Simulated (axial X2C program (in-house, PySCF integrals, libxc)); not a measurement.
# A two-component session on CuNa⁺: EOM-IP-CCSD levels

Aim: EOM-IP-CCSD levels of CuNa⁺, with spin–orbit coupling in the Hamiltonian from the start.

Program: an in-house X2C program for linear molecules on PySCF integrals. Level of theory: two-component X2C with atomic mean-field terms, Cu dyall-cv3z, Na dyall-cv3z. These are calculated values, not measurements.

## (1) Set-up

task.json reads:

```json
{
 "zs": [
  29,
  11
 ],
 "q": 1,
 "bas": [
  "dyall-cv3z",
  "dyall-cv3z"
 ],
 "r0": 2.67,
 "eom": "ip",
 "rq": 0,
 "thr": -2.0,
 "nmax": 95,
 "grid": [
  1,
  0.96,
  1.045,
  0.92,
  1.09,
  1.15
 ]
}
```

Keys: zs atomic numbers; q charge; bas basis sets; r0 starting distance in Å; eom kind of EOM run; thr threshold in hartree for freezing inner shells (an s shell follows its p shell); nmax most natural virtual spinors; grid distances as factors.

On the command line:

```bash
$ python soeom.py task.json out
```

Nuclei are Gaussian, cores are contracted, and the Gaunt term is on.

## (2) EOM-IP-CCSD at 2.563 Å

Reference: the closed shell CuNa; 20 electrons correlated, 82 virtual spinors; roots sought by Ω: 1/2: 4, 3/2: 3, 5/2: 1.

Output:

```text
two-component X2C + atomic mean field  HF
basis functions 177  fitting functions 909  grid points 5084
iter        total energy     max residual
   1      -1814.738873053     2.51e-01
   2      -1814.766666668     2.87e-02
   3      -1814.768427223     7.76e-02
   4      -1814.772894292     6.80e-03
   5      -1814.772963073     4.42e-04
   6      -1814.772974902     4.03e-04
   7      -1814.772975855     1.78e-04
   8      -1814.772976090     1.74e-05
   9      -1814.772976099     1.12e-05
  10      -1814.772976100     1.89e-06
converged
one-electron -2667.47435431  Coulomb 867.95627608  exact exchange -80.59446075  xc functional 0.00000000  nuclear repulsion 65.86325801  atomic mean-field constant -0.52369513
correlated 20  virtual 270  natural virtual 82  E(MP2) -0.829183883  MP2 remainder -0.118704006
iter   CCSD correlation   residual
   1     -0.617283618   2.57e-01
   2     -0.649552313   1.49e-01
   3     -0.654776657   4.35e-02
   4     -0.654390451   2.20e-02
   5     -0.654339175   9.35e-03
   6     -0.654666770   5.07e-03
   7     -0.654673573   2.10e-03
   8     -0.654631590   1.20e-03
   9     -0.654701512   7.67e-04
  10     -0.654662704   3.87e-04
  11     -0.654671291   1.94e-04
  12     -0.654674998   9.37e-05
  13     -0.654673747   6.23e-05
  14     -0.654673423   3.97e-05
  15     -0.654674048   2.09e-05
  16     -0.654673720   9.84e-06
  17     -0.654673549   4.56e-06
  18     -0.654673585   2.64e-06
  19     -0.654673527   1.64e-06
  20     -0.654673528   9.62e-07
(T) -0.020410091  T1 0.0355  D1 0.0867  max T2 0.111
EOM-IP-CCSD roots
2*Omega      energy/Eh   energy/eV  one-particle weight
    1       0.22521148      6.1283      0.951
    1       0.30305593      8.2466      0.882
    1       0.31237131      8.5001      0.881
    1       0.40283705     10.9618      0.008
    3       0.30136818      8.2006      0.883
    3       0.30992476      8.4335      0.884
    3       0.41078028     11.1779      0.004
    5       0.29985701      8.1595      0.885
```

T1 in the output is the amplitude norm over the root of the electron number; divide by √2 for the Lee–Taylor value.

```
  Ω  vertical IE (eV)  above lowest (cm⁻¹)                          spinor  weight
1/2             6.128                    0  47% Cu sσ, 40% Na sσ, 9% Na pσ    0.95
5/2             8.160                16380                      100% Cu dδ    0.89
3/2             8.201                16710            72% Cu dπ, 28% Cu dδ    0.88
1/2             8.247                17080            51% Cu dπ, 48% Cu dσ    0.88
3/2             8.433                18590            72% Cu dδ, 28% Cu dπ    0.88
1/2             8.500                19130            51% Cu dσ, 48% Cu dπ    0.88
```

Run time: 17 s. Hardware: 1 thread of Arm Neoverse V2, shared host; peak memory 1.1 GiB.

## (3) EOM-IP-CCSD at 2.461 Å

```
  Ω  vertical IE (eV)  above lowest (cm⁻¹)                          spinor  weight
1/2             6.212                    0  47% Cu sσ, 40% Na sσ, 9% Na pσ    0.95
5/2             8.236                16330                      100% Cu dδ    0.89
3/2             8.289                16750            69% Cu dπ, 31% Cu dδ    0.88
1/2             8.346                17210            54% Cu dπ, 45% Cu dσ    0.88
3/2             8.515                18570            69% Cu dδ, 31% Cu dπ    0.89
1/2             8.599                19260            53% Cu dσ, 46% Cu dπ    0.88
```

Wall time 17 s (1 thread of Arm Neoverse V2, shared host); peak memory 1.1 GiB.

## (4) EOM-IP-CCSD at 2.678 Å

```
  Ω  vertical IE (eV)  above lowest (cm⁻¹)                          spinor  weight
1/2             6.036                    0  47% Cu sσ, 40% Na sσ, 9% Na pσ    0.95
5/2             8.090                16560                      100% Cu dδ    0.88
3/2             8.120                16810            74% Cu dπ, 26% Cu dδ    0.88
1/2             8.156                17090            51% Cu dσ, 49% Cu dπ    0.88
3/2             8.360                18740            75% Cu dδ, 25% Cu dπ    0.88
1/2             8.410                19140            51% Cu dπ, 48% Cu dσ    0.88
```

Wall time 18 s (1 thread of Arm Neoverse V2, shared host); peak memory 1.1 GiB.

## (5) EOM-IP-CCSD at 2.358 Å

```
  Ω  vertical IE (eV)  above lowest (cm⁻¹)                          spinor  weight
1/2             6.297                    0  47% Cu sσ, 41% Na sσ, 9% Na pσ    0.96
5/2             8.329                16390                      100% Cu dδ    0.89
3/2             8.396                16930            65% Cu dπ, 35% Cu dδ    0.89
1/2             8.464                17480            56% Cu dπ, 43% Cu dσ    0.88
3/2             8.615                18690            65% Cu dδ, 35% Cu dπ    0.89
1/2             8.719                19530            56% Cu dσ, 43% Cu dπ    0.88
```

It took 18 s on 1 thread of Arm Neoverse V2, shared host; peak memory 1.2 GiB.

## (6) EOM-IP-CCSD at 2.794 Å

```
  Ω  vertical IE (eV)  above lowest (cm⁻¹)                          spinor  weight
1/2             5.947                    0  48% Cu sσ, 39% Na sσ, 9% Na pσ    0.95
5/2             8.034                16830                      100% Cu dδ    0.88
3/2             8.056                17020            76% Cu dπ, 24% Cu dδ    0.88
1/2             8.083                17230            53% Cu dσ, 46% Cu dπ    0.88
3/2             8.302                18990            76% Cu dδ, 24% Cu dπ    0.88
1/2             8.337                19280            54% Cu dπ, 46% Cu dσ    0.88
```

Wall time 18 s (1 thread of Arm Neoverse V2, shared host); peak memory 1.2 GiB.

## (7) EOM-IP-CCSD at 2.947 Å

```
  Ω  vertical IE (eV)  above lowest (cm⁻¹)                          spinor  weight
1/2             5.833                    0  48% Cu sσ, 39% Na sσ, 9% Na pσ    0.94
5/2             7.978                17300                      100% Cu dδ    0.88
3/2             7.992                17410            77% Cu dπ, 22% Cu dδ    0.88
1/2             8.008                17540            56% Cu dσ, 44% Cu dπ    0.87
3/2             8.243                19440            78% Cu dδ, 22% Cu dπ    0.88
1/2             8.264                19610            56% Cu dπ, 43% Cu dσ    0.87
```

It took 18 s on 1 thread of Arm Neoverse V2, shared host; peak memory 1.2 GiB.

## (8) Curves of the states

Energies in eV from the lowest point of the lowest state; states are followed by energy order within each Ω.

```
R (Å)  (1)Ω=1/2  (1)Ω=5/2  (1)Ω=3/2  (2)Ω=1/2  (2)Ω=3/2  (3)Ω=1/2
2.358    0.3705    2.4029    2.4693    2.5378    2.6880    2.7925
2.461    0.2350    2.2591    2.3118    2.3685    2.5378    2.6223
2.563    0.1390    2.1702    2.2113    2.2572    2.4441    2.5107
2.678    0.0674    2.1208    2.1514    2.1867    2.3910    2.4406
2.794    0.0246    2.1118    2.1342    2.1603    2.3795    2.4152
2.947    0.0000    2.1452    2.1592    2.1750    2.4105    2.4318
```

## (9) Results

| quantity | value |
| --- | --- |
| lowest root at 2.563 Å | Ω = 1/2, 6.128 eV |
| next root | Ω = 5/2, about 16380 cm⁻¹ higher |
| T1 of the reference | 0.025 |

What this shows: The first ionisation of CuNa costs 6.13 eV and empties a spinor of 47% Cu sσ, 40% Na sσ, 9% Na pσ. Errors of 0.1 to 0.3 eV are usual at this size, and roots led by higher excitations are left out, so the list is incomplete, and low states of that kind can be missing. 
